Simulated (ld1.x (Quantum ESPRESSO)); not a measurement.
# How the rcutus of the f waves shapes an ultrasoft potential for Nb

One potential is built and tested. Then the rcutus of the f waves is changed, to learn what it costs or gains.

The numbers are computed with ld1.x (Quantum ESPRESSO) 7.5 (Wu–Cohen, scalar-relativistic, spin-unpolarised reference atom).

5 further runs of the same task are left out: 5 set aside as unsound or not needed.

### Step 1. Starting point

Typed settings, in words:

```json
{
 "element": "niobium (Nb, Z = 41)",
 "type": "ultrasoft",
 "frozen core": "[Ar] 3d10",
 "valence charge": "13",
 "reference configuration": "4s2 4p6 4d4.5 5s0.5 5p0",
 "partial waves": "4s (bound): rcut 1.65, rcutus 2.05 bohr; 5s (bound): rcut 1.65, rcutus 2.05 bohr; 4p (bound): rcut 1.75, rcutus 2.20 bohr; 5p (bound, empty): rcut 1.75, rcutus 2.20 bohr; 4d (bound): rcut 1.50, rcutus 1.70 bohr; 4d channel at 0.6 Ry: rcut 1.50, rcutus 1.70 bohr; 4f channel at 0.45 Ry: rcut 1.60, rcutus 2.50 bohr; 4f channel at 1.7 Ry: rcut 1.60, rcutus 2.50 bohr",
 "local potential": "all-electron potential smoothed inside 1.45 bohr (lloc = -2)",
 "core correction": "not asked for",
 "augmentation charge": "built from norm-conserving waves at rcut, not smoothed further"
}
```

### Step 2. The first potential

Input file Nb.in:

```
 &input
   title='Nb', zed=41., rel=1, dft='WC', iswitch=3,
   config='[Kr] 4d4.5 4f-2 5s0.5 5p0',
   nld=4, rlderiv=2.70, eminld=-6.0, emaxld=5.0, deld=0.02
 /
 &inputp
   pseudotype=3, tm=.true., lloc=-2, rcloc=1.45,
   nlcc=.false.,
   file_pseudopw='Nb.UPF', file_wfcaegen='ae.wfc', file_wfcncgen='nc.wfc', file_beta='beta', file_chi='chi', file_wfcusgen='us.wfc'
 /
8
4S  1  0   2.00   0.00  1.65  2.05  0.0
5S  2  0   0.50   0.00  1.65  2.05  0.0
4P  2  1   6.00   0.00  1.75  2.20  0.0
5P  3  1   0.00   0.00  1.75  2.20  0.0
4D  3  2   4.50   0.00  1.50  1.70  0.0
4D  3  2   0.00   0.60  1.50  1.70  0.0
4F  4  3  -2.00   0.45  1.60  2.50  0.0
4F  4  3  -2.00   1.70  1.60  2.50  0.0
 &test
   configts(1)='4s2 4p6 4d4.5 5s0.5 5p0'
 /
```

The run is started by

```sh
$ ld1.x < Nb.in > Nb.out
```

Output in Nb.out (without the banner and most projector matrices):

```text
     Program LD1 v.7.5
     --------------------------- All-electron run ----------------------------

     Nb
     scalar relativistic calculation

     atomic number is 41.00
     dft =WC   lsd =0 sic =0 latt =0  beta=0.20 tr2=1.0E-14
     Exchange-correlation= WC
                           (   1   4  11   4   0   0   0)
     mesh =1227 r(mesh) = 100.62774 a.u. xmin = -7.00 dx = 0.01250
     1 Ry =  13.60569312 eV, c = 137.03599908

     n l     nl                  e(Ry)          e(Ha)          e(eV)
     1 0     1S 1( 2.00)     -1382.0976      -691.0488    -18804.3957
     2 0     2S 1( 2.00)      -193.2485       -96.6243     -2629.2801
     2 1     2P 1( 6.00)      -172.5924       -86.2962     -2348.2390
     3 0     3S 1( 2.00)       -32.1621       -16.0811      -437.5881
     3 1     3P 1( 6.00)       -25.4086       -12.7043      -345.7013
     4 0     4S 1( 2.00)        -4.2173        -2.1086       -57.3787
     4 1     4P 1( 6.00)        -2.4661        -1.2331       -33.5533
     3 2     3D 1(10.00)       -14.3529        -7.1765      -195.2815
     4 2     4D 1( 4.50)        -0.1770        -0.0885        -2.4086
     5 0     5S 1( 0.50)        -0.2726        -0.1363        -3.7091
     5 1     5P 1( 0.00)        -0.0670        -0.0335        -0.9110

     final scf error:  5.9E-15 reached in  30 iterations

     Etot =   -7637.961875 Ry,   -3818.980937 Ha, -103919.765353 eV

     Ekin =    7864.169817 Ry,    3932.084909 Ha,  106997.481199 eV
     Encl =  -18406.025428 Ry,   -9203.012714 Ha, -250426.733587 eV
     Eh   =    3140.086034 Ry,    1570.043017 Ha,   42723.046953 eV
     Exc  =    -236.192298 Ry,    -118.096149 Ha,   -3213.559918 eV

     normalization and overlap integrals

     s(1S/1S) =  1.000000  <r> =   0.0361  <r2> =    0.0018  r(max) =   0.0235
     s(2S/2S) =  1.000000  <r> =   0.1581  <r2> =    0.0295  r(max) =   0.1335
     s(2P/2P) =  1.000000  <r> =   0.1377  <r2> =    0.0232  r(max) =   0.1066
     s(3S/3S) =  1.000000  <r> =   0.4435  <r2> =    0.2254  r(max) =   0.3961
     s(3P/3P) =  1.000000  <r> =   0.4460  <r2> =    0.2317  r(max) =   0.3912
     s(4S/4S) =  1.000000  <r> =   1.1598  <r2> =    1.5275  r(max) =   1.0371
     s(4P/4P) =  1.000000  <r> =   1.3066  <r2> =    1.9646  r(max) =   1.1179
     s(3D/3D) =  1.000000  <r> =   0.4331  <r2> =    0.2263  r(max) =   0.3325
     s(4D/4D) =  1.000000  <r> =   2.3071  <r2> =    6.8926  r(max) =   1.5090
     s(5S/5S) =  1.000000  <r> =   3.7628  <r2> =   16.3297  r(max) =   3.1156
     s(5P/5P) =  1.000000  <r> =   5.7230  <r2> =   39.0804  r(max) =   4.2585

     ------------------------ End of All-electron run ------------------------

     --------------------- Generating US pseudopotential ---------------------

      Generating local potential from pseudized AE potential:
      Matching radius rcloc =   1.4500
      Enforcing V''(0)=0 (lloc=-2)

      Local pseudo, rcloc= 1.435 Estimated cut-off energy=    15.33 Ry

      Wfc   4S  rcut= 1.668  Using Troullier-Martins method
      Wfc-us  4S rcutus= 2.037  Estimated cut-off energy=    13.48 Ry

      Wfc   5S  rcut= 1.668  Using Troullier-Martins method
      Wfc-us  5S rcutus= 2.037  Estimated cut-off energy=    27.52 Ry

      Wfc   4P  rcut= 1.753  Using Troullier-Martins method
      Wfc-us  4P rcutus= 2.196  Estimated cut-off energy=    17.79 Ry

      Wfc   5P  rcut= 1.753  Using Troullier-Martins method
      Wfc-us  5P rcutus= 2.196  Estimated cut-off energy=    33.22 Ry

      Wfc   4D  rcut= 1.509  Using Troullier-Martins method
      Wfc-us  4D rcutus= 1.710  Estimated cut-off energy=    38.30 Ry

      Wfc   4D  rcut= 1.509  Using Troullier-Martins method
      Wfc-us  4D rcutus= 1.710  Estimated cut-off energy=    40.30 Ry

      Wfc   4F  rcut= 1.586  Using Troullier-Martins method
      Wfc-us  4F rcutus= 2.488  Estimated cut-off energy=    22.97 Ry

      Wfc   4F  rcut= 1.586  Using Troullier-Martins method
      Wfc-us  4F rcutus= 2.488  Estimated cut-off energy=    24.55 Ry

     ------------------- End of pseudopotential generation -------------------

     [... the all-electron block is printed once more ...]


     Computing logarithmic derivative in   2.69850
     Computing logarithmic derivative in   2.69850
     Computing the partial wave expansion
     R is outside the sphere for l=    0 j= 0.00
     R is outside the sphere for l=    0 j= 0.00
     R is outside the sphere for l=    1 j= 0.00
     R is outside the sphere for l=    1 j= 0.00
     R is outside the sphere for l=    2 j= 0.00
     R is outside the sphere for l=    2 j= 0.00
     R is outside the sphere for l=    3 j= 0.00
     R is outside the sphere for l=    3 j= 0.00

     ---------------------- Testing the pseudopotential ----------------------

     Nb
     scalar relativistic calculation

     atomic number is 41.00   valence charge is 13.00
     dft =WC   lsd =0 sic =0 latt =0  beta=0.20 tr2=1.0E-14
     mesh =1227 r(mesh) = 100.62774 xmin = -7.00 dx = 0.01250

     n l     nl             e AE (Ry)        e PS (Ry)    De AE-PS (Ry)
     1 0     4S   1( 2.00)       -4.21726       -4.24351        0.02625  !
     2 1     4P   1( 6.00)       -2.46612       -2.49299        0.02687  !
     3 2     4D   1( 4.50)       -0.17703       -0.19686        0.01983  !
     2 0     5S   1( 0.50)       -0.27262       -0.20285       -0.06977  !
     3 1     5P   1( 0.00)       -0.06696       -0.05418       -0.01278  !

     eps = 5.0E-15  iter = 34

     Etot =   -7637.961875 Ry,   -3818.980937 Ha, -103919.765353 eV
     Etotps =  -113.631524 Ry,     -56.815762 Ha,   -1546.035641 eV

     Ekin =      31.734445 Ry,      15.867222 Ha,     431.769120 eV
     Encl =    -233.692574 Ry,    -116.846287 Ha,   -3179.549449 eV
     Ehrt =      93.249711 Ry,      46.624856 Ha,    1268.726954 eV
     Ecxc =     -13.255225 Ry,      -6.627613 Ha,    -180.346527 eV
     Epseu=       8.332120 Ry,       4.166060 Ha,     113.364262 eV

     ---------------------- End of pseudopotential test ----------------------
```

It took 5.1 s on 1 thread, shared host. This counts the later configuration tests of the new file too.

Partial waves on a coarse radial grid (AE all-electron, PS pseudo):

```csv
r (bohr),4d AE,4d PS,5p AE,5p PS
0.125,-0.1510,0.0026,-0.0406,-0.0188
0.250,-0.3001,0.0198,0.0781,-0.0716
0.375,-0.2469,0.0621,0.0896,-0.1478
0.500,-0.0815,0.1331,0.0214,-0.2327
0.625,0.1097,0.2284,-0.0612,-0.3098
0.750,0.2837,0.3373,-0.1250,-0.3652
0.875,0.4245,0.4456,-0.1604,-0.3892
1.000,0.5296,0.5400,-0.1692,-0.3787
1.125,0.6019,0.6111,-0.1566,-0.3366
1.250,0.6469,0.6558,-0.1288,-0.2710
1.375,0.6707,0.6769,-0.0913,-0.1923
1.500,0.6787,0.6811,-0.0484,-0.1114
1.625,0.6752,0.6754,-0.0032,-0.0362
1.750,0.6636,0.6636,0.0422,0.0287
1.875,0.6465,0.6465,0.0864,0.0827
2.000,0.6258,0.6258,0.1284,0.1280
2.125,0.6028,0.6028,0.1678,0.1678
2.250,0.5787,0.5787,0.2042,0.2042
2.375,0.5540,0.5540,0.2376,0.2376
2.500,0.5294,0.5294,0.2680,0.2680
2.625,0.5051,0.5051,0.2954,0.2954
2.750,0.4813,0.4813,0.3200,0.3200
2.875,0.4583,0.4583,0.3419,0.3419
3.000,0.4361,0.4361,0.3612,0.3612
3.125,0.4147,0.4147,0.3780,0.3780
3.250,0.3941,0.3941,0.3925,0.3925
```

### Step 3. Testing the new file in other configurations

Input file Nb.test.in:

```
 &input
   title='Nb', zed=41., rel=1, dft='WC', iswitch=2,
   config='[Kr] 4d4.5 4f-2 5s0.5 5p0'
 /
 &test
   file_pseudo='Nb.UPF', nconf=8,
   configts(1)='4s2 4p6 4d4.5 5s0.5 5p0',
   configts(2)='4s2 4p6 4d4 5s1 5p0',
   configts(3)='4s2 4p6 4d4 5s0 5p0',
   configts(4)='4s2 4p6 4d3 5s0 5p0',
   configts(5)='4s2 4p6 4d2 5s0 5p0',
   configts(6)='4s2 4p6 4d5 5s0 5p0',
   configts(7)='4s2 4p6 4d4 5s0 5p1',
   configts(8)='4s2 4p6 4d4 5s0.5 5p0'
 /
```

The run is started by

```sh
$ ld1.x < Nb.test.in > Nb.test.out
```

Nb.test.out, the pseudopotential blocks, each with the warnings that came before it:

```text
     ---------------------- Testing the pseudopotential ----------------------

     Nb
     scalar relativistic calculation

     atomic number is 41.00   valence charge is 13.00
     dft =WC   lsd =0 sic =0 latt =0  beta=0.20 tr2=1.0E-14
     mesh =1227 r(mesh) = 100.62774 xmin = -7.00 dx = 0.01250

     n l     nl             e AE (Ry)        e PS (Ry)    De AE-PS (Ry)
     1 0     4S   1( 2.00)       -4.21726       -4.24351        0.02625  !
     2 1     4P   1( 6.00)       -2.46612       -2.49299        0.02687  !
     3 2     4D   1( 4.50)       -0.17703       -0.19686        0.01983  !
     2 0     5S   1( 0.50)       -0.27262       -0.20285       -0.06977  !
     3 1     5P   1( 0.00)       -0.06696       -0.05418       -0.01278  !

     eps = 5.0E-15  iter = 34

     Etot =   -7637.961875 Ry,   -3818.980937 Ha, -103919.765352 eV
     Etotps =  -113.631524 Ry,     -56.815762 Ha,   -1546.035641 eV

     Ekin =      31.734445 Ry,      15.867222 Ha,     431.769120 eV
     Encl =    -233.692574 Ry,    -116.846287 Ha,   -3179.549449 eV
     Ehrt =      93.249711 Ry,      46.624856 Ha,    1268.726954 eV
     Ecxc =     -13.255225 Ry,      -6.627613 Ha,    -180.346527 eV
     Epseu=       8.332120 Ry,       4.166060 Ha,     113.364262 eV

     ---------------------- End of pseudopotential test ----------------------

     ---------------------- Testing the pseudopotential ----------------------

     Nb
     [...]
     n l     nl             e AE (Ry)        e PS (Ry)    De AE-PS (Ry)
     1 0     4S   1( 2.00)       -4.29040       -4.34983        0.05943  !
     2 1     4P   1( 6.00)       -2.53532       -2.59393        0.05861  !
     3 2     4D   1( 4.00)       -0.22396       -0.26826        0.04431  !
     2 0     5S   1( 1.00)       -0.29505       -0.23216       -0.06290  !
     3 1     5P   1( 0.00)       -0.07791       -0.07118       -0.00673  !

     eps = 7.5E-15  iter = 65

     Etot =   -7638.003696 Ry,   -3819.001848 Ha, -103920.334362 eV
     Etotps =  -113.624419 Ry,     -56.812210 Ha,   -1545.938982 eV
     dEtot_ae =      -0.041821 Ry
     dEtot_ps =       0.007104 Ry,   Delta E=      -0.048926 Ry

     [...]
     ---------------------- End of pseudopotential test ----------------------

     ---------------------- Testing the pseudopotential ----------------------

     Nb
     [...]
     n l     nl             e AE (Ry)        e PS (Ry)    De AE-PS (Ry)
     1 0     4S   1( 2.00)       -4.76050       -4.76253        0.00203
     2 1     4P   1( 6.00)       -3.00847       -3.01142        0.00295
     3 2     4D   1( 4.00)       -0.68268       -0.68296        0.00028
     2 0     5S   1( 0.00)       -0.68714       -0.56708       -0.12006  !
     3 1     5P   1( 0.00)       -0.41300       -0.36102       -0.05199  !

     eps = 8.3E-15  iter = 26

     Etot =   -7637.516027 Ry,   -3818.758014 Ha, -103913.699292 eV
     Etotps =  -113.227001 Ry,     -56.613501 Ha,   -1540.531831 eV
     dEtot_ae =       0.445847 Ry
     dEtot_ps =       0.404523 Ry,   Delta E=       0.041325 Ry

     [...]
     ---------------------- End of pseudopotential test ----------------------

     ---------------------- Testing the pseudopotential ----------------------

     Nb
     [...]
     n l     nl             e AE (Ry)        e PS (Ry)    De AE-PS (Ry)
     1 0     4S   1( 2.00)       -5.57603       -5.58966        0.01364  !
     2 1     4P   1( 6.00)       -3.81081       -3.82273        0.01192  !
     3 2     4D   1( 3.00)       -1.40174       -1.40654        0.00480
     2 0     5S   1( 0.00)       -1.23343       -1.05453       -0.17890  !
     3 1     5P   1( 0.00)       -0.88525       -0.78774       -0.09751  !

     eps = 8.5E-15  iter = 29

     Etot =   -7636.485860 Ry,   -3818.242930 Ha, -103899.683152 eV
     Etotps =  -112.194903 Ry,     -56.097451 Ha,   -1526.489415 eV
     dEtot_ae =       1.476014 Ry
     dEtot_ps =       1.436621 Ry,   Delta E=       0.039393 Ry

     [...]
     ---------------------- End of pseudopotential test ----------------------

     ---------------------- Testing the pseudopotential ----------------------

     Nb
     [...]
     n l     nl             e AE (Ry)        e PS (Ry)    De AE-PS (Ry)
     1 0     4S   1( 2.00)       -6.53601       -6.57547        0.03946  !
     2 1     4P   1( 6.00)       -4.74946       -4.78138        0.03192  !
     3 2     4D   1( 2.00)       -2.24646       -2.26495        0.01849  !
     2 0     5S   1( 0.00)       -1.86529       -1.61320       -0.25209  !
     3 1     5P   1( 0.00)       -1.44716       -1.32169       -0.12547  !

     eps = 6.9E-15  iter = 37

     Etot =   -7634.670853 Ry,   -3817.335427 Ha, -103874.988727 eV
     Etotps =  -110.369175 Ry,     -55.184587 Ha,   -1501.649120 eV
     dEtot_ae =       3.291021 Ry
     dEtot_ps =       3.262349 Ry,   Delta E=       0.028672 Ry

     [...]
     ---------------------- End of pseudopotential test ----------------------

     ---------------------- Testing the pseudopotential ----------------------

     Nb
     [...]
     n l     nl             e AE (Ry)        e PS (Ry)    De AE-PS (Ry)
     1 0     4S   1( 2.00)       -4.15561       -4.15559       -0.00001
     2 1     4P   1( 6.00)       -2.40779       -2.40920        0.00142
     3 2     4D   1( 5.00)       -0.13847       -0.13842       -0.00005
     2 0     5S   1( 0.00)       -0.25359       -0.17711       -0.07648  !
     3 1     5P   1( 0.00)       -0.05857       -0.04035       -0.01822  !

     eps = 7.1E-15  iter = 44

     Etot =   -7637.909065 Ry,   -3818.954532 Ha, -103919.046835 eV
     Etotps =  -113.619990 Ry,     -56.809995 Ha,   -1545.878717 eV
     dEtot_ae =       0.052810 Ry
     dEtot_ps =       0.011534 Ry,   Delta E=       0.041276 Ry

     [...]
     ---------------------- End of pseudopotential test ----------------------

     Warning: convergence not achieved
     Warning: n=1, l=0 expected 0 nodes, found 1
     Warning: n=2, l=1 expected 0 nodes, found 1
     Warning: n=3, l=1 expected 1 nodes, found 2
     ---------------------- Testing the pseudopotential ----------------------

     Nb
     [...]
     n l     nl             e AE (Ry)        e PS (Ry)    De AE-PS (Ry)
     1 0     4S   1( 2.00)       -4.38256       -4.65287        0.27031  !
     2 1     4P   1( 6.00)       -2.62832       -2.90151        0.27320  !
     3 2     4D   1( 4.00)       -0.30705       -0.57344        0.26640  !
     2 0     5S   1( 0.00)       -0.35394       -0.46012        0.10618  !
     3 1     5P   1( 1.00)       -0.12712       -0.03652       -0.09060  !

     eps = 7.0E-07  iter =201

     Etot =   -7637.781114 Ry,   -3818.890557 Ha, -103917.305978 eV
     Etotps =  -113.290394 Ry,     -56.645197 Ha,   -1541.394334 eV
     dEtot_ae =       0.180761 Ry
     dEtot_ps =       0.341130 Ry,   Delta E=      -0.160369 Ry

     [...]
     ---------------------- End of pseudopotential test ----------------------

     ---------------------- Testing the pseudopotential ----------------------

     Nb
     [...]
     n l     nl             e AE (Ry)        e PS (Ry)    De AE-PS (Ry)
     1 0     4S   1( 2.00)       -4.51372       -4.54763        0.03392  !
     2 1     4P   1( 6.00)       -2.76028       -2.79398        0.03370  !
     3 2     4D   1( 4.00)       -0.44384       -0.46824        0.02440  !
     2 0     5S   1( 0.50)       -0.48620       -0.39649       -0.08971  !
     3 1     5P   1( 0.00)       -0.23879       -0.21146       -0.02733  !

     eps = 7.1E-15  iter = 51

     Etot =   -7637.808882 Ry,   -3818.904441 Ha, -103917.683787 eV
     Etotps =  -113.467497 Ry,     -56.733749 Ha,   -1543.803948 eV
     dEtot_ae =       0.152992 Ry
     dEtot_ps =       0.164026 Ry,   Delta E=      -0.011034 Ry

     [...]
     ---------------------- End of pseudopotential test ----------------------
```

1 test gave no usable energy difference (4s2 4p6 4d4 5s0 5p1).

Excitation and ionisation energies from 4s2 4p6 4d4.5 5s0.5 5p0, with the error of the potential.

```tsv
valence configuration	charge	ΔE all-electron (eV)	error AE − PS (meV)
4s2 4p6 4d4 5s1 5p0	0	-0.569	-666
4s2 4p6 4d4 5s0 5p0	+1	6.066	+562
4s2 4p6 4d3 5s0 5p0	+2	20.082	+536
4s2 4p6 4d2 5s0 5p0	+3	44.777	+390
4s2 4p6 4d5 5s0 5p0	0	0.719	+562
4s2 4p6 4d4 5s0.5 5p0	+0.5	2.082	-150
```

### Step 4. Scattering by logarithmic derivatives

Taken from the files of the generation run. The phase is arctan(r·u′/u) with u = r·R, unwrapped, with energies in Ry. A pole is an energy at which the radial function vanishes at the test radius. The pseudo phase is shifted by a multiple of π to meet the all-electron one at the reference energy. Levels narrower than the energy grid can be missing from the poles. n/a: a narrow level or a reset projector energy made the automatic matching unsafe. Left out: p, where the overlap operator is not positive , so their phases aren't trusted. The last column is the largest difference on the grid between −1 and +1 Ry.

| channel | radius (bohr) | reference (Ry) | poles AE | poles PS | window around the reference with phases within 0.05 rad (Ry) | largest difference near zero (rad) |
| --- | --- | --- | --- | --- | --- | --- |
| s | 2.70 | -0.27 | -4.18, 2.71 | -4.20 | n/a | n/a |
| d | 2.70 | -0.18 | 0.41 | 0.39 | not even at the reference energy | 0.120 |
| f | 2.70 | 0.45 | 3.18 | 3.15, 4.95 | below 1.5 | 0.009 |

Phases (rad) along the scan:

```csv
E (Ry),s AE,s PS,f AE,f PS
-6.00,1.401,1.402,1.430,1.430
-5.48,1.389,1.390,1.424,1.425
-4.96,1.369,1.371,1.418,1.418
-4.44,1.294,1.285,1.411,1.411
-3.92,-1.730,-1.730,1.403,1.403
-3.40,-1.777,-1.772,1.393,1.393
-2.88,-1.809,-1.800,1.382,1.381
-2.36,-1.846,-1.831,1.368,1.367
-1.84,-1.898,-1.870,1.350,1.350
-1.32,-1.982,-1.926,1.328,1.327
-0.80,-2.149,-2.015,1.297,1.295
-0.28,-2.586,-2.175,1.251,1.249
0.24,-3.641,-2.526,1.175,1.172
0.76,-4.279,-3.289,1.024,1.015
1.28,-4.503,-4.005,0.586,0.555
1.80,-4.610,-4.325,-0.655,-0.700
2.32,-4.676,-4.507,-1.287,-1.300
2.84,-4.724,-7.684,-1.493,-1.499
3.36,-4.764,-7.744,-1.606,-1.612
3.88,-4.803,-7.784,-1.703,-1.723
4.40,-4.845,-7.815,-1.832,-2.087
4.92,-4.900,-7.840,-2.134,-4.695
```

[end of part 1 of 2]
